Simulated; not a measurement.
**Exchange and kinetic functionals tested on atomic densities: Tb⁴⁺, Kr³⁺, Hs⁺, Zn, Lu³⁺, In²¹⁺**

The task here is to estimate one member of a computed series from the others.

The numbers are computed with a radial shooting solver on a logarithmic mesh, Libxc functionals (non-relativistic Kohn-Sham, LDA (Slater exchange, Perdew-Wang correlation), spin-polarised, spherical densities, point nucleus; open shells are filled with parallel spins first), except any that are marked as measured or tabulated.

## The system

| Property | Result |
| --- | --- |
| species | Tb⁴⁺ ([Xe] 4f7), Kr³⁺ ([Ar] 3d10 4s2 4p3), Hs⁺ ([Rn] 5f14 6d5 7s2), Zn ([Ar] 3d10 4s2), Lu³⁺ ([Xe] 4f14), In²¹⁺ ([Ar] 3d10) |

The first run:

The run's settings:

```text
Z 65
configuration [Xe] 4f7
relativity non-relativistic
functional lda,pw
spin polarised
nucleus point
```

Among the steps run: Tb⁴⁺, [Xe] 4f7.

One of the session's tables, all rows but one given; the rest of the session is left out.

It belongs to the step «Tb⁴⁺, [Xe] 4f7». Radial moments (bohr):

```
  level     <r>  outermost maximum (interpolated)  90 % within  nodes
  4d up  0.6180                             0.546        0.926      1
4d down  0.6199                             0.546        0.930      1
  5s up   1.340                              1.22         1.91      4
5s down   1.360                              1.24         1.94      4
  5p up   1.468                              1.32         2.12      3
5p down   1.494                              1.34         2.16      3
  4f up       ?                                 ?            ?      ?
4f down  0.7679                             0.534         1.28      0
```

Estimate the missing values for 4f up.

As computed: <r>: 0.7460; outermost maximum (interpolated): 0.531; 90 % within: 1.23; nodes: 0. In the column «<r>» it lies between 4d down (0.6199) and 4f down (0.7679).

Cost: 6 timed runs behind this needed 0.21 to 0.52 s of wall time each (median 0.31 s), on one thread (processor not recorded).
